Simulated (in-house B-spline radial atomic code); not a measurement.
# Tl⁷⁺: density, ELF and screening along the radius

Aim: the shell structure of Tl⁷⁺ in the radial density, the electron localisation function and the screened nuclear charge, under several settings.

Method: several methods, spin-polarised, as named in each step; spherical all-electron atom at the radial basis limit. Code: in-house B-spline radial atomic code version 1.

## 1. Starting point

* element: thallium (Z = 81)
* charge: +7
* electrons: 74
* configuration: [Kr] 4d10 4f14 5s2 5p5 5d6 6s1
* nucleus: point (non-relativistic runs) or finite (X2C runs)

Outer shells as boxes (Hund's rule):

[Kr] 4d10 4f14 5s2 5p5 5d6 6s1
```
[Kr] core
4d [↑↓][↑↓][↑↓][↑↓][↑↓]
4f [↑↓][↑↓][↑↓][↑↓][↑↓][↑↓][↑↓]
5s [↑↓]
5p [↑↓][↑↓][↑ ]
5d [↑↓][↑ ][↑ ][↑ ][↑ ]
6s [↑ ]
```

Where spins are not typed, each open shell is filled with up spins first.

## 2. r2SCAN, non-rel., [Kr] 4d10 4f14 5s2 5p5 5d6 6s1

Input settings:

```ini
Z = 81
electrons = 74.0
configuration = [Kr] 4d10 4f14 5s2 5p5 5d6 6s1
hamiltonian = nr
method = r2scan
spin_polarised = True
```

On the command line:

```sh
$ python run_scf.py task.json out
```

The settings of every run stand in task.json; they run in order.

Results of the run (chosen fields of its result record, rounded):

```text
{
  "status": "converged",
  "scf [iteration, energy, orbital gradient]": [
    [1, -18949.8107658, 0.171],
    [2, -18949.8230068, 0.00287],
    [3, -18949.8230244, 0.00116],
    [4, -18949.8230269, 0.000543],
    [5, -18949.8230275, 4.87e-05],
    [6, -18949.8230275, 7.47e-06],
    [7, -18949.8230275, 1.6e-06],
    [8, -18949.8230275, 1.81e-07]
  ],
  "energy [hartree]": {"total": -18949.8230275, "kinetic": 18945.6118762, "nuclear": -44808.3803701, "coulomb": 7265.40616435, "xc": -352.460697982},
  "orbitals [hartree, bohr; first row names the columns]": [
    ["name", "occ", "eps", "<r>", "<r^2>", "<1/r>", "r_max", "density_at_nucleus", "spin_orbit_zeta"],
    ["1s up", 1.0, -2836.8969, 0.01869, 0.00046676, 80.44, 0.012404, 166860.0, "-"],
    ["1s down", 1.0, -2836.8872, 0.01869, 0.00046676, 80.44, 0.012404, 166860.0, "-"],
    ["2s up", 1.0, -480.95928, 0.078619, 0.0072436, 18.969, 0.067342, 18539.0, "-"],
    ["2s down", 1.0, -480.925, 0.078618, 0.0072434, 18.97, 0.067342, 18540.0, "-"],
    ["2p up", 3.0, -462.84773, 0.066431, 0.0053419, 18.993, 0.052241, "-", 39.608],
    ["2p down", 3.0, -462.81794, 0.06643, 0.0053417, 18.994, 0.05224, "-", 39.61],
    ["3s up", 1.0, -117.44883, 0.19781, 0.044582, 7.3806, 0.18358, 4187.2, "-"],
    ["3s down", 1.0, -117.44004, 0.19779, 0.044571, 7.381, 0.18358, 4187.4, "-"],
    ["3p up", 3.0, -108.87484, 0.18838, 0.04101, 7.3279, 0.17261, "-", 8.6771],
    ["3p down", 3.0, -108.86218, 0.18837, 0.041003, 7.3279, 0.17263, "-", 8.6764],
    ["3d up", 5.0, -92.908215, 0.1644, 0.031532, 7.2547, 0.13564, "-", 1.401],
    ["3d down", 5.0, -92.8839, 0.1644, 0.031533, 7.2543, 0.13566, "-", 1.4008],
    ["4s up", 1.0, -29.054432, 0.43279, 0.21087, 3.2468, 0.40771, 1052.4, "-"],
    ["4s down", 1.0, -29.028944, 0.43281, 0.2108, 3.2446, 0.40789, 1050.1, "-"],
    ["4p up", 3.0, -25.280589, 0.43614, 0.2157, 3.1567, 0.40655, "-", 2.0735],
    ["4p down", 3.0, -25.250958, 0.43608, 0.21553, 3.1552, 0.40676, "-", 2.0698],
    ["4d up", 5.0, -18.341239, 0.44187, 0.22496, 2.9761, 0.39834, "-", 0.2952],
    ["4d down", 5.0, -18.303279, 0.44152, 0.22442, 2.9767, 0.39859, "-", 0.29514],
    ["4f up", 7.0, -9.0060766, 0.45566, 0.24778, 2.6558, 0.35391, "-", 0.050968],
    ["4f down", 7.0, -8.9589849, 0.45363, 0.24499, 2.6628, 0.35391, "-", 0.051229],
    ["5s up", 1.0, -7.9003671, 0.94926, 1.0045, 1.4006, 0.88616, 223.98, "-"],
    ["5s down", 1.0, -7.6582657, 0.94616, 0.99854, 1.408, 0.88277, 227.34, "-"],
    ["5p up", 3.0, -6.6024985, 1.0062, 1.1331, 1.3097, 0.92824, "-", 0.40368],
    ["5p down", 2.0, -6.3573035, 1.0034, 1.1273, 1.3157, 0.9248, "-", 0.40904],
    ["5d up", 5.0, -4.4252111, 1.166, 1.5363, 1.1117, 1.0436, "-", 0.045078],
    ["5d down", 1.0, -4.1789372, 1.1665, 1.5398, 1.1129, 1.0395, "-", 0.045313],
    ["6s up", 1.0, -3.0532396, 1.9345, 4.1465, 0.67371, 1.8615, 57.968, "-"]
  ],
  "sum_r [bohr^k]": {"-1": 553.1899, "1": 33.87934, "2": 29.13426},
  "density_at_nucleus [bohr^-3]": 381779.4,
  "spin_density_at_nucleus [bohr^-3]": 55.59524,
  "mass_velocity [hartree]": -3663.737,
  "darwin [hartree]": 2586.712,
  "radius_at_0.001 [bohr]": 3.062,
  "radius_enclosing_fraction [bohr]": {"0.5": 0.3424, "0.9": 1.055, "0.99": 1.975},
  "slater [hartree]": {
    "F0(5p up,5p up)": 0.89251,
    "F2(5p up,5p up)": 0.48667,
    "F0(5p up,5p down)": 0.89376,
    "F2(5p up,5p down)": 0.48691,
    "F0(5p up,5d up)": 0.82391,
    "F2(5p up,5d up)": 0.43711,
    "G1(5p up,5d up)": 0.54888,
    "G3(5p up,5d up)": 0.34636,
    "F0(5p up,5d down)": 0.8239,
    "F2(5p up,5d down)": 0.43678,
    "F0(5p down,5p down)": 0.89502,
    "F2(5p down,5p down)": 0.48717,
    "F0(5p down,5d up)": 0.82481,
    "F2(5p down,5d up)": 0.43686,
    "F0(5p down,5d down)": 0.82481,
    "F2(5p down,5d down)": 0.43653,
    "G1(5p down,5d down)": 0.54831,
    "G3(5p down,5d down)": 0.34562,
    "F0(5d up,5d up)": 0.77103,
    "F2(5d up,5d up)": 0.41372,
    "F4(5d up,5d up)": 0.28135,
    "F0(5d up,5d down)": 0.77092,
    "F2(5d up,5d down)": 0.41316,
    "F4(5d up,5d down)": 0.28079,
    "F0(5d down,5d down)": 0.77081,
    "F2(5d down,5d down)": 0.4126,
    "F4(5d down,5d down)": 0.28024
  }
}
```

Wall time 0.35 s (1 thread, shared host).

radius_at_0.001 is where the density falls to 0.001 electrons per bohr³. Meta-GGA runs start from a PBE run whose iterations are not counted.

The record's radial tables, every 2nd point:

| r (bohr) | 4πr²n (1/bohr) | ELF | screened charge r·V (e) | reduced gradient s | 4πr²(n↑−n↓) |
| --- | --- | --- | --- | --- | --- |
| 0.00335 | 31.31 | 0.9984 | 79.17 | 0.4309 | 0.004591 |
| 0.00518 | 55.76 | 0.9964 | 78.21 | 0.4727 | 0.008320 |
| 0.00801 | 84.93 | 0.9876 | 76.79 | 0.5402 | 0.01359 |
| 0.0124 | 103.6 | 0.9272 | 74.76 | 0.6375 | 0.02164 |
| 0.0191 | 99.50 | 0.5776 | 71.95 | 0.6800 | 0.04279 |
| 0.0295 | 100.1 | 0.3389 | 68.05 | 0.4025 | 0.1049 |
| 0.0456 | 136.2 | 0.6576 | 62.73 | 0.2843 | 0.2151 |
| 0.0704 | 138.9 | 0.6046 | 55.98 | 0.4389 | 0.3853 |
| 0.109 | 123.4 | 0.4082 | 47.76 | 0.2590 | 0.7138 |
| 0.168 | 132.1 | 0.6909 | 38.48 | 0.3604 | 0.2117 |
| 0.260 | 80.77 | 0.2962 | 28.91 | 0.3045 | 0.7639 |
| 0.401 | 92.18 | 0.7216 | 19.72 | 0.2937 | 1.218 |
| 0.619 | 36.80 | 0.3528 | 13.32 | 0.6312 | 0.8422 |
| 0.957 | 19.73 | 0.6235 | 9.339 | 0.4362 | 6.015 |
| 1.48 | 6.492 | 0.4509 | 7.467 | 1.049 | 3.288 |
| 2.28 | 0.8833 | 0.2560 | 7.043 | 2.202 | 0.7519 |
| 3.53 | 0.02903 | 0.2497 | 7.001 | 10.49 | 0.02849 |
| 5.45 | 0.00003 | 0.001784 | 7.000 | 152.4 | 0.00003 |

## 3. Hartree-Fock, non-rel., [Kr] 4d10 4f14 5s2 5p5 5d6 6p1

Input settings:

```ini
Z = 81
electrons = 74.0
configuration = [Kr] 4d10 4f14 5s2 5p5 5d6 6p1
hamiltonian = nr
method = hf
spin_polarised = True
```

From the record:

```text
{
  "status": "converged",
  "iterations": 10,
  "energy [hartree]": {"total": -18945.3819879, "kinetic": 18945.3819363, "nuclear": -44806.4897231, "coulomb": 7263.16262181, "exact_exchange": -347.436822934},
  "orbitals [hartree, bohr; first row names the columns]": [
    ["name", "occ", "eps", "<r>"],
    ["1s up", 1.0, -2855.7996, 0.018687],
    ["1s down", 1.0, -2855.785, 0.018687],
    ["2s up", 1.0, -488.81111, 0.078581],
    ["2s down", 1.0, -488.76217, 0.07858],
    ["2p up", 3.0, -469.98466, 0.066454],
    ["2p down", 3.0, -469.93012, 0.066453],
    ["3s up", 1.0, -121.35353, 0.19759],
    ["3s down", 1.0, -121.32325, 0.19755],
    ["3p up", 3.0, -112.405, 0.18832],
    ["3p down", 3.0, -112.36915, 0.1883],
    ["3d up", 5.0, -95.926717, 0.16445],
    ["3d down", 5.0, -95.883364, 0.16448],
    ["4s up", 1.0, -31.066189, 0.43172],
    ["4s down", 1.0, -30.998562, 0.43166],
    ["4p up", 3.0, -27.10544, 0.43512],
    ["4p down", 3.0, -27.023409, 0.43559],
    ["4d up", 5.0, -19.84249, 0.4406],
    ["4d down", 5.0, -19.750524, 0.44086],
    ["4f up", 7.0, -9.9585604, 0.45405],
    ["4f down", 7.0, -9.9008363, 0.45117],
    ["5s up", 1.0, -8.6976142, 0.95272],
    ["5s down", 1.0, -8.1309185, 0.95005],
    ["5p up", 3.0, -7.2646513, 1.008],
    ["5p down", 2.0, -6.732841, 1.0077],
    ["5d up", 5.0, -4.7908176, 1.1626],
    ["5d down", 1.0, -4.4679601, 1.1796],
    ["6p up", 1.0, -2.7619636, 2.1498]
  ],
  "sum_r [bohr^k]": {"-1": 553.1665, "1": 34.06672, "2": 30.04206}
}
```

It took 0.47 s on 1 thread, shared host.

The record's radial tables, every 4th point:

| r (bohr) | 4πr²n (1/bohr) | ELF | screened charge r·V (e) | reduced gradient s | 4πr²(n↑−n↓) |
| --- | --- | --- | --- | --- | --- |
| 0.00345 | 32.67 | 0.9983 | 79.12 | 0.4330 | -0.0001267 |
| 0.00830 | 87.11 | 0.9860 | 76.65 | 0.5470 | 0.003534 |
| 0.0200 | 98.39 | 0.5243 | 71.60 | 0.6691 | 0.05492 |
| 0.0481 | 140.2 | 0.6861 | 61.97 | 0.2997 | 0.2215 |
| 0.116 | 126.8 | 0.4567 | 46.48 | 0.2331 | 0.7365 |
| 0.279 | 81.26 | 0.3325 | 27.35 | 0.2187 | 1.102 |
| 0.671 | 29.77 | 0.2788 | 12.47 | 0.5944 | 1.809 |
| 1.62 | 4.237 | 0.2820 | 7.364 | 1.287 | 2.268 |
| 3.89 | 0.02776 | 0.03017 | 7.001 | 9.956 | 0.02766 |

## 4. LDA (VWN5), X2C, [Xe] 4f13 5d7

Input settings:

```ini
Z = 81
electrons = 74.0
configuration = [Xe] 4f13 5d7
hamiltonian = x2c
method = lda,vwn
spin_polarised = True
nucleus = fermi
rms_radius = 5.4759
mass_number = 205
atomic_mass = 204.974427318
speed_of_light = 137.035999084
```

From the record:

```text
{
  "status": "converged",
  "iterations": 10,
  "energy [hartree]": {"total": -20220.1567682, "kinetic": 23432.1147813, "nuclear": -50810.8514585, "coulomb": 7528.29836687, "xc": -369.718457837},
  "orbitals [hartree, bohr; first row names the columns]": [
    ["name", "occ", "eps", "<r>"],
    ["1s up", 1.0, -3135.5063, 0.015474],
    ["1s down", 1.0, -3135.5059, 0.015474],
    ["2s up", 1.0, -561.93456, 0.067926],
    ["2s down", 1.0, -561.91909, 0.067925],
    ["2p up", 3.0, -486.66155, 0.061701],
    ["2p down", 3.0, -486.64856, 0.0617],
    ["3s up", 1.0, -137.62687, 0.17718],
    ["3s down", 1.0, -137.58812, 0.17716],
    ["3p up", 3.0, -115.82968, 0.17845],
    ["3p down", 3.0, -115.79023, 0.17842],
    ["3d up", 5.0, -92.075445, 0.16244],
    ["3d down", 5.0, -92.039647, 0.16241],
    ["4s up", 1.0, -34.107962, 0.39096],
    ["4s down", 1.0, -34.044393, 0.39102],
    ["4p up", 3.0, -26.885373, 0.41527],
    ["4p down", 3.0, -26.823851, 0.41532],
    ["4d up", 5.0, -18.123251, 0.43733],
    ["4d down", 5.0, -18.0611, 0.43734],
    ["5s up", 1.0, -8.7761872, 0.8563],
    ["5s down", 1.0, -8.6858695, 0.85519],
    ["5p up", 3.0, -6.6880076, 0.96142],
    ["5p down", 3.0, -6.5917935, 0.96086],
    ["4f up", 7.0, -8.5691076, 0.45843],
    ["4f down", 6.0, -8.5022802, 0.45818],
    ["5d up", 5.0, -4.189476, 1.1747],
    ["5d down", 2.0, -4.093307, 1.1788]
  ],
  "sum_r [bohr^k]": {"-1": 652.8668, "1": 32.90046, "2": 26.46143}
}
```

It took 0.31 s on 1 thread, shared host.

Fields along the radius, from the same record (one point in 4):

| r (bohr) | 4πr²n (1/bohr) | ELF | screened charge r·V (e) | reduced gradient s | 4πr²(n↑−n↓) |
| --- | --- | --- | --- | --- | --- |
| 0.00296 | 63.51 | 0.9987 | 79.14 | 0.7068 | -0.0005028 |
| 0.00676 | 110.8 | 0.9868 | 77.02 | 0.6803 | -0.0008266 |
| 0.0155 | 105.9 | 0.5871 | 72.92 | 0.7469 | -0.0005446 |
| 0.0354 | 131.9 | 0.5908 | 65.34 | 0.2805 | 0.02998 |
| 0.0810 | 121.3 | 0.3744 | 52.93 | 0.4235 | 0.4001 |
| 0.185 | 114.6 | 0.5952 | 36.02 | 0.4743 | 0.8801 |
| 0.424 | 84.18 | 0.7070 | 18.58 | 0.3772 | 2.609 |
| 0.969 | 21.16 | 0.6689 | 8.941 | 0.4590 | 3.461 |
| 2.22 | 0.4909 | 0.03895 | 7.011 | 3.814 | 0.1804 |

## 5. Results

| run | total energy (hartree) | highest level (eV) | radius holding 50 / 90 / 99 % (bohr) | radius at n = 0.001 (bohr) | ELF minima on the full grid (bohr) |
| --- | --- | --- | --- | --- | --- |
| r2SCAN, non-rel., [Kr] 4d10 4f14 5s2 5p5 5d6 6s1 | -18949.8230 | -83.083 | 0.342 / 1.05 / 1.98 | 3.06 | 0.029, 0.11, 0.26, 0.77, 2.3 |
| Hartree-Fock, non-rel., [Kr] 4d10 4f14 5s2 5p5 5d6 6p1 | -18945.3820 | -75.157 | 0.342 / 1.06 / 2.06 | 3.27 | 0.025, 0.093, 0.28, 0.67, 2.0 |
| LDA (VWN5), X2C, [Xe] 4f13 5d7 | -20220.1568 | -111.38 | 0.337 / 1.03 / 1.75 | 2.65 | 0.023, 0.081, 0.23, 0.64 |

What this shows: In the first run ELF has 5 minima on the grid, which mark the borders between shells. On the record's full grid the screened charge (r times the electrostatic potential) falls from 80.9 near the nucleus to 7.00 at 6.8 bohr; far out it tends to the net charge, 7. The radius that holds 99 % of the electrons runs from 1.75 bohr (LDA (VWN5), X2C, [Xe] 4f13 5d7) to 2.06 bohr (Hartree-Fock, non-rel., [Kr] 4d10 4f14 5s2 5p5 5d6 6p1). The grid is coarse (about 24 % a step), so the places of minima are rough. For X2C runs ELF uses the non-relativistic kinetic energy density, and the fields carry no picture-change correction.
